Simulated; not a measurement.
# Re3Cl: the cost of one run

Program: an electronic-structure code. Level of theory: DFT PBE, scalar-relativistic, plane waves, PAW. These are calculated values, not measurements.

## (1) The starting structure

It takes space group Fm-3m (No. 225, cubic). The conventional cell has a = 6.805 Å, b = 6.805 Å, c = 6.805 Å, α = 90.00°, β = 90.00°, γ = 90.00°. Re (site symmetry m-3m) has 8 Re at 2.95 Å as nearest neighbours. Re (site symmetry -43m) has 4 Re at 2.95 Å and 4 Cl at 2.95 Å as nearest neighbours. Cl (site symmetry m-3m) is surrounded by 8 Re at 2.95 Å.

As a file:

```xyz
4
Lattice="0.0000 3.4027 3.4027 3.4027 0.0000 3.4027 3.4027 3.4027 0.0000" Properties=species:S:1:pos:R:3 pbc="T T T"
Re    3.4027    3.4027    3.4027
Re    1.7013    1.7013    1.7013
Re    5.1040    5.1040    5.1040
Cl    0.0000    0.0000    0.0000
```

This is candidate A: anti-BiF3 (D0_3) type (Fm-3m, No. 225).

(A quick probe on a coarse mesh, which set the mesh and smearing, is not shown.)

## (3) Rough relaxation on the coarse mesh (candidate A)

Input file input.yaml:

```yaml
crystal:
  lattice:
    - [0.0, 3.4026847565, 3.4026847565]
    - [3.4026847565, 0.0, 3.4026847565]
    - [3.4026847565, 3.4026847565, 0.0]
  atoms:
    - { symbol: Re, position: [0.5, 0.5, 0.5], spin: 0.77 }
    - { symbol: Re, position: [0.25, 0.25, 0.25], spin: -0.29 }
    - { symbol: Re, position: [0.75, 0.75, 0.75], spin: -0.29 }
    - { symbol: Cl, position: [0.0, 0.0, 0.0] }
basis:
  ecutwfc: 420
kpoints:
  mp_grid: { grid: [4, 4, 4] }
hamiltonian:
  xc: pbe
scf:
  occupations: { method: gaussian, width: 0.1 }
  lower_state_search: "off"
output:
  forces: true
  stress: true
  eigenvalues: true
  populations: true
magnetization:
  spin_polarized: true
relax:
  adjacent_minimum: "off"
  f_tol: 0.04
  max_steps: 70
  cell: { stress_tol: 0.4 }
```

Run with:

```bash
> dft run input.yaml --threads 1 --pin off --max-ram 2560MiB --backend cpu --events-out ev --progress --plain --runs-dir out
```

What time and memory should one allow on 1 thread of Intel Xeon Platinum 8259CL at 2.50GHz (Skylake/Cascade Lake), shared host?

About 34 s, with a peak of 0.43 GiB.
